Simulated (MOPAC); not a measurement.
# GeNH5O (SMILES [NH2][GeH2][OH]): a chain of runs, part 2 of 2

MOPAC 23.2.5. Earlier steps stand in the parts before.

## (5) The doublet cation: a single-point energy at PM6-D3H4 (run 4)

input.mop reads:

```
DOUBLET 1SCF DISP CHARGE=1 PM6-D3H4 AUX(PRECISION=9) THREADS=1
GeH5NO

N     -0.937907 1     0.661489 1    -0.771215 1
Ge     0.597415 1     0.178288 1     0.041187 1
O      0.270595 1    -1.301052 1     1.006574 1
H     -1.281335 1     0.100457 1    -1.553293 1
H     -1.715796 1     0.982298 1    -0.189491 1
H      0.932766 1     1.146808 1     1.135565 1
H      1.593134 1    -0.257183 1    -0.994343 1
H     -0.179477 1    -2.061946 1     0.862400 1
```

On the command line:

```bash
$ mopac input.mop
```

input.out, shortened:

```text
MOPAC v23.2.5
PM6-D3H4 CALCULATION RESULTS
[...]
           Empirical Formula: H5 N O Ge  =     8 atoms
      MOLECULAR POINT GROUP   :   C1
[...]
     SCF FIELD WAS ACHIEVED
[...]
                              SUM =        190.74510 KCAL/MOL = FINAL HEAT OF FORMATION
          TOTAL ENERGY            =       -609.47132 EV
          ELECTRONIC ENERGY       =      -1548.26761 EV
          CORE-CORE REPULSION     =        938.79629 EV
          COSMO AREA              =        100.76 SQUARE ANGSTROMS
          COSMO VOLUME            =         86.34 CUBIC ANGSTROMS
          IONIZATION POTENTIAL    =         14.923562 EV
          ALPHA SOMO LUMO (EV)    =        -14.924 -5.576
          BETA  SOMO LUMO (EV)    =        -15.055 -9.746
          NO. OF ALPHA ELECTRONS  =         10
          NO. OF BETA  ELECTRONS  =          9
          MOLECULAR WEIGHT        =        107.6356         POINT GROUP:  C1
[...]
              NET ATOMIC CHARGES AND DIPOLE CONTRIBUTIONS
  ATOM NO.   TYPE          CHARGE      No. of ELECS.   s-Pop       p-Pop
    1          N          -0.696230        5.6962     1.55229     4.14394
    2         Ge           0.812068        3.1879     1.17701     2.01093
    3          O          -0.244274        6.2443     1.75510     4.48918
    4          H           0.265153        0.7348     0.73485
    5          H           0.275389        0.7246     0.72461
    6          H           0.106019        0.8940     0.89398
    7          H           0.141816        0.8582     0.85818
    8          H           0.340058        0.6599     0.65994
 DIPOLE           X         Y         Z       TOTAL
 POINT-CHG.     1.002    -1.580     0.303     1.895
 HYBRID        -1.166    -0.933    -0.052     1.494
 SUM           -0.164    -2.513     0.251     2.531
[...]
                    (S**2)  =    0.779099
[...]
 * JOB ENDED NORMALLY *
[...]
```

Wall time 0.04 s (1 thread of Arm Neoverse V2, shared host).

## (6) The doublet cation: a structure relaxation at PM6-D3H4 (run 5)

calc.mop reads:

```
pm6-d3h4 charge=1 ef cycles=200 gnorm=0.5 uhf doublet aux(precision=9) threads=1
GeH5NO

N     -0.937907 1     0.661489 1    -0.771215 1
Ge     0.597415 1     0.178288 1     0.041187 1
O      0.270595 1    -1.301052 1     1.006574 1
H     -1.281335 1     0.100457 1    -1.553293 1
H     -1.715796 1     0.982298 1    -0.189491 1
H      0.932766 1     1.146808 1     1.135565 1
H      1.593134 1    -0.257183 1    -0.994343 1
H     -0.179477 1    -2.061946 1     0.862400 1
```

On the command line:

```bash
$ mopac calc.mop
```

calc.out, shortened:

```text
MOPAC v23.2.5
PM6-D3H4 CALCULATION RESULTS
[...]
 *  GNORM      - EXIT WHEN GRADIENT NORM DROPS BELOW 0.500
[...]
           Empirical Formula: H5 N O Ge  =     8 atoms
      MOLECULAR POINT GROUP   :   C1
[...]
 CYCLE:     1 TIME:   0.008 TIME LEFT:  2.00D  GRAD.:   104.777 HEAT:  190.7451
[...]
 CYCLE:    44 TIME:   0.000 TIME LEFT:  2.00D  GRAD.:     0.408 HEAT:  174.3596
[...]
     SCF FIELD WAS ACHIEVED
[...]
          FINAL HEAT OF FORMATION =        174.35959 KCAL/MOL =     729.52051 KJ/MOL
          COSMO AREA              =        102.52 SQUARE ANGSTROMS
          COSMO VOLUME            =         88.68 CUBIC ANGSTROMS
          GRADIENT NORM           =          0.40769          =       0.14414 PER ATOM
          IONIZATION POTENTIAL    =         15.197303 EV
          ALPHA SOMO LUMO (EV)    =        -15.197 -5.552
          BETA  SOMO LUMO (EV)    =        -15.264 -8.279
          NO. OF ALPHA ELECTRONS  =         10
          NO. OF BETA  ELECTRONS  =          9
          MOLECULAR WEIGHT        =        107.6356         POINT GROUP:  Cs
[...]
              NET ATOMIC CHARGES AND DIPOLE CONTRIBUTIONS
  ATOM NO.   TYPE          CHARGE      No. of ELECS.   s-Pop       p-Pop
    1          N          -0.715259        5.7153     1.51068     4.20458
    2         Ge           0.758697        3.2413     1.17734     2.06396
    3          O          -0.104219        6.1042     1.88218     4.22203
    4          H           0.285920        0.7141     0.71408
    5          H           0.285783        0.7142     0.71422
    6          H           0.078443        0.9216     0.92156
    7          H           0.078257        0.9217     0.92174
    8          H           0.332378        0.6676     0.66762
 DIPOLE           X         Y         Z       TOTAL
 POINT-CHG.    -0.222    -1.010     0.568     1.180
 HYBRID        -1.174     0.083    -0.462     1.264
 SUM           -1.396    -0.927     0.106     1.679
[...]
                    (S**2)  =    0.780087
[...]
 * JOB ENDED NORMALLY *
[...]
```

It took 0.1 s on 1 thread of Arm Neoverse V2, shared host.

The path in brief:

```tsv
step	energy from the first frame kept (eV)	largest force (eV/Å)
0	0.0000	2.9542
2	-0.3595	3.0318
4	-0.6008	0.4220
6	-0.6319	0.2491
8	-0.6588	0.2506
10	-0.6778	0.2010
12	-0.6863	0.4538
14	-0.6974	0.1388
16	-0.6999	0.0430
18	-0.7010	0.0460
20	-0.7022	0.0719
22	-0.7037	0.0629
24	-0.7044	0.0321
26	-0.7048	0.0323
28	-0.7052	0.0308
30	-0.7055	0.0302
32	-0.7060	0.0568
34	-0.7069	0.0289
36	-0.7079	0.1014
38	-0.7093	0.0416
40	-0.7101	0.0249
42	-0.7105	0.0150
43	-0.7105	0.0090
```

After the run. Bond lengths: N1–Ge2 1.731 Å, Ge2–O3 2.017 Å, N1–H4 1.031 Å, N1–H5 1.031 Å, Ge2–H6 1.501 Å, Ge2–H7 1.501 Å, O3–H8 1.019 Å. Angles: N1–Ge2–O3 96.0°, N1–Ge2–H6 116.0°, N1–Ge2–H7 115.6°, O3–Ge2–H6 93.4°, O3–Ge2–H7 93.7°, Ge2–N1–H4 123.8°, Ge2–N1–H5 123.9°, Ge2–O3–H8 117.7°, H6–Ge2–H7 126.8°, H4–N1–H5 111.1°.

## (7) Results

The summary covers parts 1 to 2.

| quantity | value |
| --- | --- |
| run 1, PM6-D3H4: dipole moment | 1.52 D |
| run 1, PM6-D3H4: HOMO energy | -9.63 eV |
| run 1, PM6-D3H4: LUMO energy | 1.24 eV |
| run 1, PM6-D3H4: HOMO–LUMO gap | 10.86 eV |
| run 1, PM6-D3H4: heat of formation | -44.9 kcal/mol |
| run 2, PM6-D3H4: lowest harmonic wavenumber | 176 cm⁻¹ |
| run 2, PM6-D3H4: highest harmonic wavenumber | 2902 cm⁻¹ |
| run 2, PM6-D3H4: zero-point energy | 127.0 kJ/mol |
| doublet cation, run 4: total energy | -22.39766 Eh |
| doublet cation, run 4: HOMO energy (over α and β) | -14.92 eV |
| doublet cation, run 4: LUMO energy (over α and β) | -9.75 eV |
| doublet cation, run 4: dispersion energy | -2.26 kJ/mol |
| doublet cation, run 4: heat of formation | 190.7 kcal/mol |
| doublet cation, run 4: ⟨S²⟩ | 0.779 |
| doublet cation, run 5: HOMO energy (over α and β) | -15.20 eV |
| doublet cation, run 5: LUMO energy (over α and β) | -8.28 eV |
| doublet cation, run 5: heat of formation | 174.4 kcal/mol |
| doublet cation, run 5: ⟨S²⟩ | 0.780 |
| vertical ionisation energy (to the doublet cation) | 10.216 eV |
| adiabatic ionisation energy (to the doublet cation, no zero-point term) | 9.506 eV |

**Reading.** Removing an electron at fixed nuclei costs 10.22 eV (986 kJ/mol). The adiabatic ionisation energy (to the doublet cation, no zero-point term) is 9.51 eV (219 kcal/mol). The optimisation (run 1, PM6-D3H4) took 42 steps and changed the energy by -0.823 eV. All 18 modes (run 2, PM6-D3H4) are real, so the shape is a minimum at this level. Mulliken charges (run 3, PM6-D3H4) run from -0.95 on N1 to +0.83 on Ge2. The optimisation (doublet cation, run 5) took 43 steps and changed the energy by -0.711 eV.
